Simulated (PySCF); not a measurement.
# A workflow on SiH3BrO (SMILES O[SiH2]Br), part 2 of 2

PySCF 2.14.0. Earlier steps stand in the parts before.

### 3 A single-point energy at CCSD(T)/6-31G(d) (sfX2C, Cartesian functions) (run 3)

File input.py:

```python
from pyscf import gto, scf, cc

mol = gto.Mole()
mol.atom = '''
O   -1.345996  -0.383654   0.103696
Si   0.257973   0.106636   0.365576
Br   1.695252  -1.045146  -0.953516
H   -1.675723  -0.241001  -0.800732
H    0.469384   1.556854   0.033028
H    0.542199  -0.233749   1.793665
'''
mol.cart = True
mol.max_memory = 1860
mol.basis = '6-31g*'
mol.verbose = 4
mol.spin = 0
mol.build()

calc0 = scf.RHF(mol)
calc0 = calc0.x2c()
calc0.kernel()

mycc = cc.CCSD(calc0)
mycc.kernel()
e_t = mycc.ccsd_t()
etot = mycc.e_tot + e_t
print('E(%s) = %.9f' % ('CCSD(T)', etot))
```

The run is started by

```bash
$ OMP_NUM_THREADS=1 python input.py
```

Standard output:

```text
PySCF version 2.14.0

[INPUT] num. atoms = 6
[INPUT] num. electrons = 60
[INPUT] charge = 0
[INPUT] spin (= nelec alpha-beta = 2S) = 0
[INPUT] symmetry False subgroup None
[INPUT] Mole.unit = angstrom
[INPUT] Cartesian GTO integrals (6d 10f)
[INPUT] Symbol           X                Y                Z      unit          X                Y                Z       unit  Magmom
[INPUT]  1 O     -1.345996000000  -0.383654000000   0.103696000000 AA   -2.543563804760  -0.725000986594   0.195957040213 Bohr   0.0
[INPUT]  2 Si     0.257973000000   0.106636000000   0.365576000000 AA    0.487498317532   0.201512835019   0.690838517714 Bohr   0.0
[INPUT]  3 Br     1.695252000000  -1.045146000000  -0.953516000000 AA    3.203561992121  -1.975039700185  -1.801884095391 Bohr   0.0
[INPUT]  4 H     -1.675723000000  -0.241001000000  -0.800732000000 AA   -3.166657530635  -0.455425885746  -1.513164179175 Bohr   0.0
[INPUT]  5 H      0.469384000000   1.556854000000   0.033028000000 AA    0.887007207253   2.942027675934   0.062413874442 Bohr   0.0
[INPUT]  6 H      0.542199000000  -0.233749000000   1.793665000000 AA    1.024607615013  -0.441721591891   3.389535609218 Bohr   0.0

nuclear repulsion = 233.158895249749
number of shells = 32
number of NR pGTOs = 192
number of NR cGTOs = 75
basis = 6-31g*
ecp = {}

******** <class 'pyscf.x2c.sfx2c1e.sfX2C1eRHF'> ********
method = sfX2C1eRHF
initial guess = minao
damping factor = 0
level_shift factor = 0
DIIS = <class 'pyscf.scf.diis.CDIIS'>
diis_start_cycle = 1
diis_space = 8
diis_damp = 0
SCF conv_tol = 1e-09
SCF conv_tol_grad = None
SCF max_cycles = 50
direct_scf = True
direct_scf_tol = 1e-13

******** <class 'pyscf.x2c.sfx2c1e.SpinFreeX2CHelper'> ********
approx = 1e
xuncontract = 1
Set gradient conv threshold to 3.16228e-05
Initial guess from minao.
init E= -2962.51771035272
  HOMO = -0.355025856374336  LUMO = 0.0509675442666292  gap/eV = 11.04764
cycle= 1 E= -2963.38950124671  delta_E= -0.872  |g|= 0.541  |ddm|= 2.13
  HOMO = -0.40591791908396  LUMO = 0.102599602732828  gap/eV = 13.83747
cycle= 2 E= -2963.44392982907  delta_E= -0.0544  |g|= 0.32  |ddm|= 0.689
  HOMO = -0.414561509512025  LUMO = 0.119661174897074  gap/eV = 14.53694
cycle= 3 E= -2963.46363854997  delta_E= -0.0197  |g|= 0.0431  |ddm|= 0.242
  HOMO = -0.418264455164627  LUMO = 0.127293823360524  gap/eV = 14.84540
cycle= 4 E= -2963.4642724741  delta_E= -0.000634  |g|= 0.0121  |ddm|= 0.063
  HOMO = -0.417094079009445  LUMO = 0.126241843767132  gap/eV = 14.78492
cycle= 5 E= -2963.46433204291  delta_E= -5.96e-05  |g|= 0.00364  |ddm|= 0.0209
  HOMO = -0.417340397115781  LUMO = 0.12636558585072  gap/eV = 14.79499
cycle= 6 E= -2963.46433676738  delta_E= -4.72e-06  |g|= 0.00106  |ddm|= 0.00547
  HOMO = -0.417391426066092  LUMO = 0.126373199552924  gap/eV = 14.79659
cycle= 7 E= -2963.46433754568  delta_E= -7.78e-07  |g|= 0.000318  |ddm|= 0.00272
  HOMO = -0.417441182473594  LUMO = 0.126366190608224  gap/eV = 14.79775
cycle= 8 E= -2963.46433763169  delta_E= -8.6e-08  |g|= 7.29e-05  |ddm|= 0.00107
  HOMO = -0.417436277457559  LUMO = 0.1263775503356  gap/eV = 14.79793
cycle= 9 E= -2963.46433763535  delta_E= -3.67e-09  |g|= 1.34e-05  |ddm|= 0.000214
  HOMO = -0.417440134060233  LUMO = 0.126376703590924  gap/eV = 14.79801
cycle= 10 E= -2963.46433763546  delta_E= -1.1e-10  |g|= 3.12e-06  |ddm|= 3.34e-05
  HOMO = -0.41743969943894  LUMO = 0.126376778874261  gap/eV = 14.79800
Extra cycle  E= -2963.46433763547  delta_E= -4.09e-12  |g|= 1.44e-06  |ddm|= 5.62e-06
converged SCF energy = -2963.46433763547

******** <class 'pyscf.cc.ccsd.CCSD'> ********
CC2 = 0
CCSD nocc = 30, nmo = 75
max_cycle = 50
direct = 0
conv_tol = 1e-07
conv_tol_normt = 1e-05
diis_space = 6
diis_start_cycle = 0
diis_start_energy_diff = 1e+09
Init t2, MP2 energy = -2964.05575903261  E_corr(MP2) -0.591421397138429
Init E_corr(CCSD) = -0.591421397139253
cycle = 1  E_corr(CCSD) = -0.583944788684094  dE = 0.00747660846  norm(t1,t2) = 0.0545632
cycle = 2  E_corr(CCSD) = -0.59752863567961  dE = -0.013583847  norm(t1,t2) = 0.0167159
cycle = 3  E_corr(CCSD) = -0.598077402559442  dE = -0.00054876688  norm(t1,t2) = 0.00831188
cycle = 4  E_corr(CCSD) = -0.59974676353952  dE = -0.00166936098  norm(t1,t2) = 0.00313857
cycle = 5  E_corr(CCSD) = -0.599809997615068  dE = -6.32340755e-05  norm(t1,t2) = 0.000809522
cycle = 6  E_corr(CCSD) = -0.599723923904205  dE = 8.60737109e-05  norm(t1,t2) = 0.000307611
cycle = 7  E_corr(CCSD) = -0.599715907702214  dE = 8.01620199e-06  norm(t1,t2) = 9.46853e-05
cycle = 8  E_corr(CCSD) = -0.599724171208276  dE = -8.26350606e-06  norm(t1,t2) = 2.58732e-05
cycle = 9  E_corr(CCSD) = -0.599722818106593  dE = 1.35310168e-06  norm(t1,t2) = 1.02984e-05
cycle = 10  E_corr(CCSD) = -0.599722876429266  dE = -5.83226734e-08  norm(t1,t2) = 3.295e-06
CCSD converged
E(CCSD) = -2964.064060511897  E_corr = -0.5997228764292664
CCSD(T) correction = -0.0113065585471805
E(CCSD(T)) = -2964.075367070
```

It took 99 s on 1 thread of Arm Neoverse V1, shared host; peak memory 0.52 GiB.

### 4 The vertical excitations at EOM-CCSD/ccECP-cc-pVDZ (core potential, root kind ee, spin of roots singlet) (run 4)

File run.py:

```python
import numpy
from pyscf import gto, cc

mol = gto.M(
    atom=[
    ('O', (-1.345996, -0.383654, 0.103696)),
    ('Si', (0.257973, 0.106636, 0.365576)),
    ('Br', (1.695252, -1.045146, -0.953516)),
    ('H', (-1.675723, -0.241001, -0.800732)),
    ('H', (0.469384, 1.556854, 0.033028)),
    ('H', (0.542199, -0.233749, 1.793665)),
],
    basis='ccecp-cc-pvdz',
    max_memory=1860,
    ecp='ccecp',
    spin=0,
    verbose=4,
)

mf = mol.RHF()
mf.kernel()

mycc = cc.CCSD(mf)
mycc.kernel()
etot = mycc.e_tot
print(f'total energy: {etot:.8f} hartree')

e, vec = mycc.eomee_ccsd_singlet(nroots=4)
roots = numpy.atleast_1d(e) * 27.211386
print('EOM-EE-CCSD roots (eV)')
for i, w in enumerate(roots, 1):
    print('%3d %10.4f' % (i, w))
```

The run is started by

```bash
$ OMP_NUM_THREADS=1 python run.py
```

Standard output:

```text
PySCF version 2.14.0

[INPUT] num. atoms = 6
[INPUT] num. electrons = 20
[INPUT] charge = 0
[INPUT] spin (= nelec alpha-beta = 2S) = 0
[INPUT] symmetry False subgroup None
[INPUT] Mole.unit = angstrom
[INPUT] Symbol           X                Y                Z      unit          X                Y                Z       unit  Magmom
[INPUT]  1 O     -1.345996000000  -0.383654000000   0.103696000000 AA   -2.543563804760  -0.725000986594   0.195957040213 Bohr   0.0
[INPUT]  2 Si     0.257973000000   0.106636000000   0.365576000000 AA    0.487498317532   0.201512835019   0.690838517714 Bohr   0.0
[INPUT]  3 Br     1.695252000000  -1.045146000000  -0.953516000000 AA    3.203561992121  -1.975039700185  -1.801884095391 Bohr   0.0
[INPUT]  4 H     -1.675723000000  -0.241001000000  -0.800732000000 AA   -3.166657530635  -0.455425885746  -1.513164179175 Bohr   0.0
[INPUT]  5 H      0.469384000000   1.556854000000   0.033028000000 AA    0.887007207253   2.942027675934   0.062413874442 Bohr   0.0
[INPUT]  6 H      0.542199000000  -0.233749000000   1.793665000000 AA    1.024607615013  -0.441721591891   3.389535609218 Bohr   0.0

nuclear repulsion = 34.2742166025736
number of shells = 24
number of NR pGTOs = 175
number of NR cGTOs = 54
basis = ccecp-cc-pvdz
ecp = ccecp

******** <class 'pyscf.scf.hf.RHF'> ********
method = RHF
initial guess = minao
damping factor = 0
level_shift factor = 0
DIIS = <class 'pyscf.scf.diis.CDIIS'>
diis_start_cycle = 1
diis_space = 8
diis_damp = 0
SCF conv_tol = 1e-09
SCF conv_tol_grad = None
SCF max_cycles = 50
direct_scf = True
direct_scf_tol = 1e-13
Set gradient conv threshold to 3.16228e-05
Initial guess from minao.
init E= -34.029328611583
  HOMO = -0.364308303455664  LUMO = 0.0451771805692054  gap/eV = 11.14267
cycle= 1 E= -34.4218047091775  delta_E= -0.392  |g|= 0.531  |ddm|= 3.14
  HOMO = -0.412754522974046  LUMO = 0.114952350115646  gap/eV = 14.35964
cycle= 2 E= -34.4726551706119  delta_E= -0.0509  |g|= 0.305  |ddm|= 1.08
  HOMO = -0.417706039559976  LUMO = 0.124645721333893  gap/eV = 14.75814
cycle= 3 E= -34.4919199000485  delta_E= -0.0193  |g|= 0.0382  |ddm|= 0.402
  HOMO = -0.421370237692739  LUMO = 0.132582171641402  gap/eV = 15.07381
cycle= 4 E= -34.4924429106381  delta_E= -0.000523  |g|= 0.00892  |ddm|= 0.0773
  HOMO = -0.420345078770195  LUMO = 0.131274698333155  gap/eV = 15.01034
cycle= 5 E= -34.4924835947022  delta_E= -4.07e-05  |g|= 0.00221  |ddm|= 0.0204
  HOMO = -0.420452402514409  LUMO = 0.131510665928723  gap/eV = 15.01968
cycle= 6 E= -34.4924868676355  delta_E= -3.27e-06  |g|= 0.000676  |ddm|= 0.0057
  HOMO = -0.42057728150099  LUMO = 0.131458899918182  gap/eV = 15.02167
cycle= 7 E= -34.4924873125883  delta_E= -4.45e-07  |g|= 0.000146  |ddm|= 0.00265
  HOMO = -0.420569636797826  LUMO = 0.131478781082534  gap/eV = 15.02200
cycle= 8 E= -34.4924873333987  delta_E= -2.08e-08  |g|= 2.02e-05  |ddm|= 0.000678
  HOMO = -0.420577792213844  LUMO = 0.13147832845474  gap/eV = 15.02221
cycle= 9 E= -34.4924873336845  delta_E= -2.86e-10  |g|= 4.81e-06  |ddm|= 8.09e-05
  HOMO = -0.420577376867086  LUMO = 0.131478334111121  gap/eV = 15.02220
Extra cycle  E= -34.4924873336982  delta_E= -1.37e-11  |g|= 1.9e-06  |ddm|= 1.26e-05
converged SCF energy = -34.4924873336982

******** <class 'pyscf.cc.ccsd.CCSD'> ********
CC2 = 0
CCSD nocc = 10, nmo = 54
max_cycle = 50
direct = 0
conv_tol = 1e-07
conv_tol_normt = 1e-05
diis_space = 6
diis_start_cycle = 0
diis_start_energy_diff = 1e+09
Init t2, MP2 energy = -34.8852054134778  E_corr(MP2) -0.392718079779665
Init E_corr(CCSD) = -0.392718079781382
cycle = 1  E_corr(CCSD) = -0.411013491491816  dE = -0.0182954117  norm(t1,t2) = 0.0512546
cycle = 2  E_corr(CCSD) = -0.420180115484931  dE = -0.00916662399  norm(t1,t2) = 0.0156595
cycle = 3  E_corr(CCSD) = -0.421618116700488  dE = -0.00143800122  norm(t1,t2) = 0.00755506
cycle = 4  E_corr(CCSD) = -0.423021396371681  dE = -0.00140327967  norm(t1,t2) = 0.00274297
cycle = 5  E_corr(CCSD) = -0.422971304730267  dE = 5.00916414e-05  norm(t1,t2) = 0.000690181
cycle = 6  E_corr(CCSD) = -0.422935659519278  dE = 3.5645211e-05  norm(t1,t2) = 0.000237752
cycle = 7  E_corr(CCSD) = -0.422936566408468  dE = -9.0688919e-07  norm(t1,t2) = 7.70429e-05
cycle = 8  E_corr(CCSD) = -0.422938739046731  dE = -2.17263826e-06  norm(t1,t2) = 1.99048e-05
cycle = 9  E_corr(CCSD) = -0.422938330393786  dE = 4.08652945e-07  norm(t1,t2) = 7.00468e-06
cycle = 10  E_corr(CCSD) = -0.422938345234012  dE = -1.48402263e-08  norm(t1,t2) = 2.72113e-06
CCSD converged
E(CCSD) = -34.91542567893219  E_corr = -0.4229383452340121
total energy: -34.91542568 hartree

******** <class 'pyscf.cc.eom_rccsd.EOMEESinglet'> ********
max_space = 20
max_cycle = 50
conv_tol = 1e-07
partition = None
EOM-CCSD root 0 E = 0.2899813882452822  qpwt = 0.944435  conv = True
EOM-CCSD root 1 E = 0.2954402460904191  qpwt = 0.944419  conv = True
EOM-CCSD root 2 E = 0.3007025281234601  qpwt = 0.945325  conv = True
EOM-CCSD root 3 E = 0.3069857011473737  qpwt = 0.943757  conv = True
EOM-EE-CCSD roots (eV)
  1     7.8908
  2     8.0393
  3     8.1825
  4     8.3535
```

Wall time 26 s (1 thread of Arm Neoverse V1, shared host); peak memory 0.24 GiB.

The roots found:

```csv
excited state,energy (eV)
1,7.891
2,8.039
3,8.183
4,8.354
```

### 5 Results

The summary covers parts 1 to 2.

```
                                                            quantity           value
              run 1, PBE-D3(op)/aug-cc-pVDZ: total energy at the end  -2940.12283 Eh
                        run 1, PBE-D3(op)/aug-cc-pVDZ: dipole moment          1.38 D
                          run 1, PBE-D3(op)/aug-cc-pVDZ: HOMO energy        -7.16 eV
                          run 1, PBE-D3(op)/aug-cc-pVDZ: LUMO energy        -1.29 eV
                        run 1, PBE-D3(op)/aug-cc-pVDZ: HOMO–LUMO gap         5.87 eV
                    run 1, PBE-D3(op)/aug-cc-pVDZ: dispersion energy    -4.56 kJ/mol
                                 run 3, CCSD(T)/6-31G*: total energy  -2964.07537 Eh
         run 3, CCSD(T)/6-31G*: dipole moment (Hartree–Fock density)          1.86 D
          run 3, CCSD(T)/6-31G*: HOMO energy (Hartree–Fock orbitals)       -11.36 eV
          run 3, CCSD(T)/6-31G*: LUMO energy (Hartree–Fock orbitals)         3.44 eV
        run 3, CCSD(T)/6-31G*: HOMO–LUMO gap (Hartree–Fock orbitals)        14.80 eV
                           run 3, CCSD(T)/6-31G*: correlation energy      -611.0 mEh
                               run 3, CCSD(T)/6-31G*: (T) correction      -11.31 mEh
                                run 3, CCSD(T)/6-31G*: T1 diagnostic           0.007
    run 4, EOM-CCSD/ccECP-cc-pVDZ: ground-state or mean-field energy    -34.91543 Eh
 run 4, EOM-CCSD/ccECP-cc-pVDZ: dipole moment (Hartree–Fock density)          1.77 D
  run 4, EOM-CCSD/ccECP-cc-pVDZ: HOMO energy (Hartree–Fock orbitals)       -11.44 eV
  run 4, EOM-CCSD/ccECP-cc-pVDZ: LUMO energy (Hartree–Fock orbitals)         3.58 eV
run 4, EOM-CCSD/ccECP-cc-pVDZ: HOMO–LUMO gap (Hartree–Fock orbitals)        15.02 eV
                   run 4, EOM-CCSD/ccECP-cc-pVDZ: correlation energy      -422.9 mEh
                        run 4, EOM-CCSD/ccECP-cc-pVDZ: T1 diagnostic           0.011
     run 4, EOM-CCSD/ccECP-cc-pVDZ: lowest singlet excitation energy         7.89 eV
```

In words: The optimisation (run 1, PBE-D3(op)/aug-cc-pVDZ) took 44 steps and changed the energy by -0.248 eV. The triples (run 3, CCSD(T)/6-31G*) make up 1.9 % of the correlation energy. The basis (run 3, CCSD(T)/6-31G*) was contracted for non-relativistic atoms, which limits what the relativistic Hamiltonian can do in the core. The basis has no diffuse functions, so Rydberg states are missing or pushed up, and the true lowest state may lie lower. Mulliken charges (run 4, EOM-CCSD/ccECP-cc-pVDZ) of the mean-field density run from -0.56 on O1 to +0.49 on Si2.
